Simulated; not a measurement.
# WS: magnetic order and moments, part 2 of 2

The task, for WS: find which magnetic order is lowest.

DFT PBE, scalar-relativistic, plane waves, PAW for the base; runs at other levels say so in their headings and inputs. Earlier steps stand in the parts before. Steps at another level of theory say so in their titles or inputs.

## Step 3: Magnetic start with r2SCAN: no spin polarisation

The input, input.yaml:

```yaml
crystal:
  lattice:
    - [0.0, 2.4778265346, 2.4778265346]
    - [2.4778265346, 0.0, 2.4778265346]
    - [2.4778265346, 2.4778265346, 0.0]
  atoms:
    - { symbol: W, position: [0.0, 0.0, 0.0] }
    - { symbol: S, position: [0.5, 0.5, 0.5] }
basis:
  ecutwfc: 500
kpoints:
  mp_grid: { grid: [14, 14, 14] }
hamiltonian:
  xc: r2scan
scf:
  occupations: { method: gaussian, width: 0.1 }
  lower_state_search: "off"
output:
  forces: true
  stress: true
  eigenvalues: true
```

Command:

```sh
dft run input.yaml --threads 1 --pin off --max-ram 2560MiB --backend cpu --events-out ev --progress --plain --runs-dir out
```

Output (excerpt; [...] marks lines left out):

```text
Warning: RAYON_NUM_THREADS=1 ignored (pool sized by the plan → 1); use --threads N
[...]
Pseudopotentials: kind: paw
Pseudopotential: W, paw, valence charge 14, recommended cutoff 500 eV (meta_gga), W.paw
Pseudopotential: S, paw, valence charge 6, recommended cutoff 500 eV (meta_gga), S.paw
Functional definition: r2SCAN
[...]
Crystal: 2 atoms, lattice volume = 30.426 Å³
Basis set: ecut = 500 eV, 749 PW (Γ), exchange–correlation on 108×108×108 points (64 copies of the dense FFT grid, shifted against one another)
Bands: 14, of which v1, the nominal top of the filled ones, is band 10 counted from 1 (9 counted from 0)
Symmetry: 48 space group operations
Space group: Fm-3m (ITA 225), of the structure as read, at distance tolerance 3.1e-5 Å
k-points: 104 of 2744
[...]
SCF iter   1: F=-11301.515616 eV  HF=-11301.497506 eV  |F-HF|=1.81e-2  |Δ(HF+E_count)|=         —  Δρ=1.11e-2  dr2=5.06e-2  dr2_τ=5.27e-2  ethr=1.77e-3  ⟨swp⟩=5.1  Hψ=8936  notcnv=0
[...]
SCF iter   7: F=-11301.550298 eV  HF=-11301.550298 eV  |F-HF|=1.58e-9  |Δ(HF+E_count)|=   5.40e-8  Δρ=6.15e-6  dr2=1.11e-8  dr2_τ=8.08e-10  ethr=5.00e-10  ⟨swp⟩=5.4  Hψ=6314  notcnv=0
[...]
SCF converged after 7 iterations
Free energy (F): -11301.550298 eV
[...]
E sigma→0 (E₀):  -11301.544035 eV
Entropy (-TS):   -0.012525 eV (-6.262 meV/atom)
Fermi energy:    18.026336 eV
[...]
--- Forces (eV/Å), atoms counted from 1 ---
  atom   1  W     -0.00000000     0.00000000    -0.00000000
  atom   2  S      0.00000000    -0.00000000    -0.00000000
[...]
--- Stress (GPa, compression-positive) ---
       -2.711651      -0.000000      -0.000000
       -0.000000      -2.711651      -0.000000
        0.000000      -0.000000      -2.711651
  P = ⅓ Tr σ = -2.7117 GPa (-27.117 kbar)
--- Band table (eV; the first three rows and the last of 104) ---
  k-point 0: bands = ["-58.6536", "-22.2870", "-22.2870", "-22.2870", "-0.0496", "14.2705", "14.2705", "14.2705", "15.2179", "15.2179", "15.2179", "15.7839", "15.7839", "20.6728"]
[...]
```

It took 3.1 s on 1 thread of Intel Xeon 6975P-C (Granite Rapids), shared host; peak memory 0.48 GiB.

Read-out: -5650.7720 eV/atom at zero smearing, pressure -2.71 GPa and no gap on the mesh.

## Step 4: Start: large parallel starting moments, with r2SCAN

input.yaml, as its differences from that of step 3:

```diff
@@ -6,3 +6,3 @@
   atoms:
-    - { symbol: W, position: [0.0, 0.0, 0.0] }
+    - { symbol: W, position: [0.0, 0.0, 0.0], spin: 2.5 }
     - { symbol: S, position: [0.5, 0.5, 0.5] }
@@ -21 +21,4 @@
   eigenvalues: true
+  populations: true
+magnetization:
+  spin_polarized: true
```

Command:

```sh
dft run input.yaml --threads 1 --pin off --max-ram 2560MiB --backend cpu --events-out ev --progress --plain --runs-dir out
```

Output (excerpt; [...] marks lines left out):

```text
Warning: RAYON_NUM_THREADS=1 ignored (pool sized by the plan → 1); use --threads N
[...]
[... 4 set-up lines as earlier in the session ...]
[...]
Crystal: 2 atoms, lattice volume = 30.426 Å³
Basis set: ecut = 500 eV, 749 PW (Γ), exchange–correlation on 108×108×108 points (64 copies of the dense FFT grid, shifted against one another)
Bands: 16, of which v1, the nominal top of the filled ones, is band 10 counted from 1 (9 counted from 0)
[... 2 set-up lines as earlier in the session ...]
Magnetic group: BNS 225.116 (UNI 1618), of the structure as read, at distance tolerance 3.1e-5 Å
k-points: 104 of 2744
[...]
Starting moments: Σ|m| = 2.5 μB on 1 of 2 sites
[...]
WARN: the starting moments were not kept: the SCF closed with an absolute magnetisation of 6.3e-5 μB, where they sum to 2.5 μB in size (1 site). That is at most 0.1 of that sum. Measured as dr2_m measures the in/out step, that magnetisation stands 8.7e-10 eV from none, at or under the [...]
Spin contamination: 0.0000 ħ² per cell (⟨S²⟩ above its minimum at these occupations)
Per-site moments (μB) at R_I (Å): [(-4.2519023406108293e-5, 1.0221034455225002), (-2.2376990863358406e-6, 1.0221034455225002)]
Free energy (F): -11301.550298 eV
[...]
E sigma→0 (E₀):  -11301.544036 eV
Entropy (-TS):   -0.012524 eV (-6.262 meV/atom)
Fermi energy:    18.026305 eV
[...]
--- Forces (eV/Å), atoms counted from 1 ---
  atom   1  W     -0.00000000     0.00000000    -0.00000000
  atom   2  S      0.00000000    -0.00000000     0.00000000
[...]
--- Stress (GPa, compression-positive) ---
       -2.711453      -0.000000       0.000000
       -0.000000      -2.711453       0.000000
        0.000000       0.000000      -2.711453
  P = ⅓ Tr σ = -2.7115 GPa (-27.115 kbar)
--- Band table (eV; the first three rows and the last of 208) ---
  k-point 0 ↑: bands = ["-58.6536", "-22.2870", "-22.2870", "-22.2870", "-0.0497", "14.2704", "14.2704", "14.2704", "15.2179", "15.2179", "15.2179", "15.7839", "15.7839", "20.6728", "26.9241", "31.2746"]
[...]
--- Löwdin populations: 2 sites ---
  site symbol       q [e]    m [muB]
     0      W     13.7550    -0.0001
     1      S      6.0240    -0.0000
  spilling = 0.011047 (of n_electrons = 20.000000)
```

Wall time 20 s (1 thread of Intel Xeon 6975P-C (Granite Rapids), shared host); peak memory 0.51 GiB.

Result: -5650.7720 eV/atom at zero smearing, pressure -2.71 GPa and no gap on the mesh. The moments have vanished. The log warns that the starting moments were lost; that the state wasn't tested for a lower one.

## Step 5: Which state is lowest with r2SCAN

All runs keep the base geometry. Energies are extrapolated to zero smearing. Site moments are spin moments in atom-centred spheres that scale with the neighbour distance.

```csv
start,ends,energy above the lowest (meV/atom),site moments (μB),gap on the mesh (eV),pressure (GPa),CPU time
no spin,non-magnetic (imposed),0.00,none,metal,-2.7,3.1 s
large parallel starting moments,non-magnetic,0.00,none over 0.05,metal,-2.7,21 s
```

## Step 6: What came out

The summary covers parts 1 to 2.

```
                                     quantity                                                               value
large parallel starting moments with U = 7 eV  pressure 45.3 GPa, no gap on the mesh, moments W +2.37, S +0.05 μB
                   magnetic state with r2SCAN                           non-magnetic from all starts in the table
```

**Reading.** No start in the table with r2SCAN keeps a moment. The magnetic state reached may not be the lowest one. Spin-orbit coupling is left out for W.
